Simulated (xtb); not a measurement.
# triplet C2H8Ge: a chain of runs

Aim: a structure relaxation (triplet C2H8Ge, GFN1-xTB), then the harmonic vibrations (triplet C2H8Ge, GFN1-xTB) of C2H8Ge. 

The calculation is run with xtb 6.7.1.

6 further runs of the same task are left out: 3 that didn't finish, 3 set aside as unsound or not needed.

### 1 Starting point

The species is C2H8Ge (11 atoms), meant as a triplet with charge 0. As SMILES of the parent species, `C[CH2][GeH3]`. The shape comes from a force field and isn't a relaxed structure. That shape belongs to the parent species and isn't relaxed for this state. The run starts from this shape.

Bond lengths: C1–C2 1.472 Å, C2–Ge3 1.918 Å, C1–H4 1.166 Å, C1–H5 1.173 Å, C1–H6 1.125 Å, C2–H7 1.113 Å, C2–H8 1.064 Å, Ge3–H9 1.597 Å, Ge3–H10 1.570 Å, Ge3–H11 1.552 Å. Some angles: C1–C2–Ge3 108.8°, C1–C2–H7 110.0°, C1–C2–H8 111.4°, Ge3–C2–H7 107.8°, Ge3–C2–H8 108.3°, C2–C1–H4 113.0°, C2–C1–H5 109.0°, C2–C1–H6 113.9°, C2–Ge3–H9 111.2°, C2–Ge3–H10 110.8°.

### 2 A structure relaxation at GFN1-xTB (run 1)

Input file detailed.inp:

```
$chrg 0
$spin 2
$end
```

Input file struc.tmol:

```
$coord
     -1.374397810440      2.053565379631     -0.622286812839  c
     -0.862282030667     -0.657246746145     -0.973964844632  c
      1.860435369694     -1.625164467178      1.214715952909  ge
      0.347709606931      3.328185650691     -1.137615127025  h
     -3.045860567672      2.651852670687     -1.949252497551  h
     -2.034101200547      2.557366364456      1.335847397498  h
     -0.257002752949     -1.022719778647     -2.955153713690  h
     -2.470249990111     -1.772941050124     -0.512871670223  h
      1.172008142493     -1.103978002006      4.106563841424  h
      4.300260769198     -0.043085755641      0.622097840227  h
      2.486690607395     -4.473548654827      0.910470046845  h
$end
```

The run is started by

```console
$ xtb struc.tmol -I detailed.inp -o vtight --gfn 1 --norestart | tee struc.out
```

The program printed:

```text
* xtb version 6.7.1
[...]
          :  # basis functions                  34          :
[...]
          :  # electrons                        20          :
[...]
          :  Hamiltonian                  GFN1-xTB          :
[...]
          :  net charge                          0          :
          :  unpaired electrons                  2          :
[...]
   *** convergence criteria satisfied after 17 iterations ***
[...]
   *** GEOMETRY OPTIMIZATION CONVERGED AFTER 80 ITERATIONS ***
[...]
   *** convergence criteria satisfied after 3 iterations ***
[...]
         ::                     SUMMARY                     ::
         :::::::::::::::::::::::::::::::::::::::::::::::::::::
         :: total energy             -10.058551634481 Eh    ::
         :: gradient norm              0.000028678761 Eh/a0 ::
         :: HOMO-LUMO gap              3.559237488585 eV    ::
         ::.................................................::
         :: SCC energy               -10.177594489820 Eh    ::
         :: -> electrostatic           0.015879631257 Eh    ::
         :: repulsion energy           0.122014842300 Eh    ::
         :: dispersion energy         -0.002971986961 Eh    ::
         :: halogen bond corr.         0.000000000000 Eh    ::
         :: add. restraining           0.000000000000 Eh    ::
         :: total charge              -0.000000000000 e     ::
         :::::::::::::::::::::::::::::::::::::::::::::::::::::
[...]
        11        1.0000           -0.3654093              -9.9433 (HOMO)
        12                         -0.2346097              -6.3841 (LUMO)
[...]
     #   Z sym  total        # sym  WBO       # sym  WBO       # sym  WBO
 ---------------------------------------------------------------------------
     1   6      3.999 --     2      1.115     6      0.977     4      0.948
                             5      0.933
     2   6      3.290 --     1      1.115     8      0.981     7      0.975
                             3      0.127
     3  32      3.037 --    10      0.944    11      0.943     9      0.940
                             2      0.127
     4   1      1.017 --     1      0.948
     5   1      1.003 --     1      0.933
     6   1      1.006 --     1      0.977
     7   1      1.006 --     2      0.975
     8   1      1.005 --     2      0.981
     9   1      0.997 --     3      0.940
    10   1      0.998 --     3      0.944
[...]
          | TOTAL ENERGY              -10.058551634481 Eh   |
          | GRADIENT NORM               0.000028678761 Eh/α |
          | HOMO-LUMO GAP               3.559237488585 eV   |
           -------------------------------------------------
[...]
```

Standard error:

```text
normal termination of xtb
```

Wall time 0.47 s (1 thread of Arm Neoverse V1, shared host).

Step by step:

| step | energy from the first frame kept (eV) |
| --- | --- |
| 0 | 0.0000 |
| 4 | -2.3461 |
| 8 | -2.7038 |
| 12 | -2.7390 |
| 16 | -2.7584 |
| 20 | -2.7902 |
| 24 | -3.2188 |
| 28 | -3.2306 |
| 32 | -3.2336 |
| 36 | -3.2375 |
| 40 | -3.2402 |
| 44 | -3.2429 |
| 48 | -3.2450 |
| 52 | -3.2488 |
| 56 | -3.2529 |
| 60 | -3.2546 |
| 64 | -3.2557 |
| 68 | -3.2563 |
| 72 | -3.2564 |
| 76 | -3.2564 |
| 79 | -3.2564 |

After the run. Bond lengths: C1–C2 1.476 Å, C1–H4 1.098 Å, C1–H5 1.098 Å, C1–H6 1.091 Å, C2–H7 1.083 Å, C2–H8 1.080 Å, Ge3–H9 1.511 Å, Ge3–H10 1.505 Å, Ge3–H11 1.505 Å. Some angles: C1–C2–H7 118.2°, C1–C2–H8 119.1°, C2–C1–H4 111.2°, C2–C1–H5 110.4°, C2–C1–H6 111.8°, H7–C2–H8 116.5°, H4–C1–H5 106.4°, H4–C1–H6 108.9°, H5–C1–H6 107.9°, H9–Ge3–H10 104.8°. A long bond or contact: C2–Ge3 3.224 Å.

### 3 Multiplicity 3: vibrational wavenumbers at GFN1-xTB (run 2)

Input file .CHRG:

```
0
```

Input file .UHF:

```
2
```

Input file detailed.inp:

```
$thermo
   temp=600.0,800.0
$end
```

Input file coord:

```
$coord
     -1.382618119082      2.263816308257     -1.284238977034  c
     -1.915086249218     -0.470258346113     -1.418428429144  c
      3.098565029288     -1.499025248359      1.886041158683  ge
      0.655999526903      2.638473409725     -1.395147003289  h
     -2.248641807476      3.248703769889     -2.891602224119  h
     -2.122672664008      3.105349146075      0.446825742168  h
     -1.185330711672     -1.518678400056     -3.016229662038  h
     -3.620016056117     -1.192247109288     -0.559302241105  h
      5.464653315409     -2.016073213318      3.399390531067  h
      1.194987212168     -0.601877770693      3.798614072155  h
      2.183351769870     -4.065878037961      1.072627445599  h
$end
```

The run is started by

```console
$ xtb coord --norestart -I detailed.inp --hess --gfn 1 --parallel 1 > out.txt
```

The program printed:

```text
* xtb version 6.7.1
[...]
          :  # basis functions                  34          :
[...]
          :  # electrons                        20          :
[...]
          :  Hamiltonian                  GFN1-xTB          :
[...]
          :  net charge                          0          :
          :  unpaired electrons                  2          :
[...]
   *** convergence criteria satisfied after 10 iterations ***
[...]
         ::                     SUMMARY                     ::
         :::::::::::::::::::::::::::::::::::::::::::::::::::::
         :: total energy             -10.058551634082 Eh    ::
         :: gradient norm              0.000029529814 Eh/a0 ::
         :: HOMO-LUMO gap              3.559219161473 eV    ::
         ::.................................................::
         :: SCC energy               -10.177594268095 Eh    ::
         :: -> electrostatic           0.015879026843 Eh    ::
         :: repulsion energy           0.122014620640 Eh    ::
         :: dispersion energy         -0.002971986627 Eh    ::
         :: halogen bond corr.         0.000000000000 Eh    ::
         :: add. restraining           0.000000000000 Eh    ::
         :: total charge               0.000000000000 e     ::
         :::::::::::::::::::::::::::::::::::::::::::::::::::::
[...]
        11        1.0000           -0.3654095              -9.9433 (HOMO)
        12                         -0.2346099              -6.3841 (LUMO)
[...]
 projected vibrational frequencies (cm⁻¹)
eigval :       -0.00    -0.00     0.00     0.00     0.00     0.00
eigval :       54.34    73.26    91.00    99.41   150.88   182.18
eigval :      197.88   593.76   783.56   801.55   834.53   840.69
eigval :      974.71  1110.17  1161.03  1354.84  1384.67  1431.50
eigval :     1441.64  2030.81  2070.58  2072.61  2940.14  2950.87
eigval :     3044.57  3085.92  3150.95
 reduced masses (amu)
    1:      4.17    2:      9.39    3:      4.77    4:      6.07    5:      5.26    6:      2.20
[...]
         ::                  THERMODYNAMIC                  ::
         :::::::::::::::::::::::::::::::::::::::::::::::::::::
         :: total free energy         -10.097390462371 Eh   ::
         ::.................................................::
         :: total energy              -10.058551634097 Eh   ::
         :: zero point energy           0.079526416269 Eh   ::
         :: G(RRHO) w/o ZPVE           -0.118365244543 Eh   ::
         :: G(RRHO) contrib.           -0.038838828274 Eh   ::
         :::::::::::::::::::::::::::::::::::::::::::::::::::::
[...]
          | TOTAL ENERGY              -10.058551634097 Eh   |
          | TOTAL ENTHALPY             -9.941415886450 Eh   |
          | TOTAL FREE ENERGY         -10.097390462371 Eh   |
          | GRADIENT NORM               0.000029606653 Eh/α |
[...]
```

Standard error:

```text
normal termination of xtb
```

It also wrote vibspectrum:

```text
$vibrational spectrum
#  mode     symmetry     wave number   IR intensity    selection rules
#                         cm**(-1)      (km*mol⁻¹)        IR
     1                      -0.00         0.00000          -
     2                      -0.00         0.00000          -
     3                       0.00         0.00000          -
     4                       0.00         0.00000          -
     5                       0.00         0.00000          -
     6                       0.00         0.00000          -
     7        a             54.34         1.25278         YES
     8        a             73.26         0.22514         YES
     9        a             91.00         1.23116         YES
    10        a             99.41         0.59662         YES
    11        a            150.88         1.98387         YES
    12        a            182.18         5.68126         YES
    13        a            197.88         3.00920         YES
    14        a            593.76        75.55352         YES
    15        a            783.56       228.77303         YES
    16        a            801.55        16.05361         YES
    17        a            834.53       200.45151         YES
    18        a            840.69       167.68646         YES
    19        a            974.71         7.12942         YES
    20        a           1110.17         6.42049         YES
    21        a           1161.03         4.08809         YES
    22        a           1354.84        33.34304         YES
    23        a           1384.67        10.13947         YES
    24        a           1431.50         8.70155         YES
    25        a           1441.64        10.60471         YES
    26        a           2030.81       442.23369         YES
    27        a           2070.58       651.79063         YES
    28        a           2072.61       476.40634         YES
    29        a           2940.14        19.96105         YES
    30        a           2950.87        13.42670         YES
    31        a           3044.57        16.72936         YES
    32        a           3085.92        12.57473         YES
    33        a           3150.95        14.80250         YES
$end
```

Run time: 0.38 s. Hardware: 1 thread of Arm Neoverse V1, shared host.

### 4 Summary of results

| quantity | value |
| --- | --- |
| run 1, GFN1-xTB: total energy at the end | -10.05855 Eh |
| run 1, GFN1-xTB: dipole moment | 1.88 D |
| run 1, GFN1-xTB: HOMO energy (partly filled) | -9.94 eV |
| run 1, GFN1-xTB: LUMO energy | -6.38 eV |
| run 1, GFN1-xTB: dispersion energy | -7.80 kJ/mol |
| multiplicity 3: total energy | -10.05855 Eh |
| multiplicity 3: dipole moment | 1.88 D |
| multiplicity 3: HOMO energy (partly filled) | -9.94 eV |
| multiplicity 3: LUMO energy | -6.38 eV |
| multiplicity 3: dispersion energy | -7.80 kJ/mol |
| multiplicity 3: lowest harmonic wavenumber | 54 cm⁻¹ |
| multiplicity 3: highest harmonic wavenumber | 3151 cm⁻¹ |
| multiplicity 3: zero-point energy | 208.8 kJ/mol |

In words: The optimisation (run 1, GFN1-xTB) took 80 steps and changed the energy by -3.256 eV. Bonds broke or formed on the way. Mulliken charges (run 1, GFN1-xTB) run from -0.07 on C2 to +0.06 on H5. All 27 modes (multiplicity 3) are real, so the shape is a minimum at this level. Mulliken charges (multiplicity 3) run from -0.07 on C2 to +0.06 on H5.
